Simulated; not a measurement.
**Pb2Se3S: one candidate of a structure search**

Program: an electronic-structure code. Level of theory: DFT PBE, scalar-relativistic, plane waves, PAW. These are calculated values, not measurements.

## Step 1: The structure to begin with

Symmetry: P6/mmm, No. 191, hexagonal system. Conventional cell: a = 6.886 Å, b = 6.886 Å, c = 3.863 Å, α = 90.00°, β = 90.00°, γ = 120.00°. Pb (site symmetry -6m2) is surrounded by 6 Se at 2.77 Å and 3 S at 3.98 Å. Se (site symmetry mmm) is surrounded by 4 Pb at 2.77 Å. Around S (site symmetry 6/mmm) lie 2 S at 3.86 Å and 12 Se at 3.95 Å and 6 Pb at 3.98 Å.

Coordinates:

```cif
data_structure
_symmetry_space_group_name_H-M 'P 1'
_symmetry_Int_Tables_number 1
_cell_length_a 6.8858
_cell_length_b 6.8858
_cell_length_c 3.8630
_cell_angle_alpha 90.000
_cell_angle_beta 90.000
_cell_angle_gamma 120.000
_cell_volume 158.62
loop_
_atom_site_label
_atom_site_type_symbol
_atom_site_fract_x
_atom_site_fract_y
_atom_site_fract_z
_atom_site_occupancy
Pb1 Pb 0.33333 0.66667 0.00000 1
Pb2 Pb 0.66667 0.33333 0.00000 1
Se1 Se 0.50000 0.00000 0.50000 1
Se2 Se 0.50000 0.50000 0.50000 1
Se3 Se 0.00000 0.50000 0.50000 1
S1 S 0.00000 0.00000 0.00000 1
```

The cell is invented: species swapped into a database cell of CeB2Rh3 (P6/mmm, No. 191), with S on the Ce sites, Pb on the B sites and Se on the Rh sites. The dimensions are guesses.

## Step 2: A first look at the guess

input.yaml reads:

```yaml
crystal:
  lattice:
    - [6.88581226, 0.0, 0.0]
    - [-3.44290613, 5.96328834, 0.0]
    - [0.0, 0.0, 3.86301705]
  atoms:
    - { symbol: Pb, position: [0.33333333, 0.66666667, 0.0] }
    - { symbol: Pb, position: [0.66666667, 0.33333333, 0.0] }
    - { symbol: Se, position: [0.5, 0.0, 0.5] }
    - { symbol: Se, position: [0.5, 0.5, 0.5] }
    - { symbol: Se, position: [0.0, 0.5, 0.5] }
    - { symbol: S, position: [0.0, 0.0, 0.0] }
basis:
  ecutwfc: 420
kpoints:
  mp_grid: { grid: [3, 3, 4] }
hamiltonian:
  xc: pbe
scf:
  occupations: { method: gaussian, width: 0.1 }
  lower_state_search: "off"
output:
  forces: true
  stress: true
  eigenvalues: true
```

Run with:

```bash
$ dft run input.yaml --threads 1 --pin off --max-ram 2048MiB --backend cpu --events-out ev --progress --plain --runs-dir out
```

What time and memory should one allow on 1 thread of Arm Neoverse V1, shared host?

About 5.2 s, with a peak of 0.41 GiB.
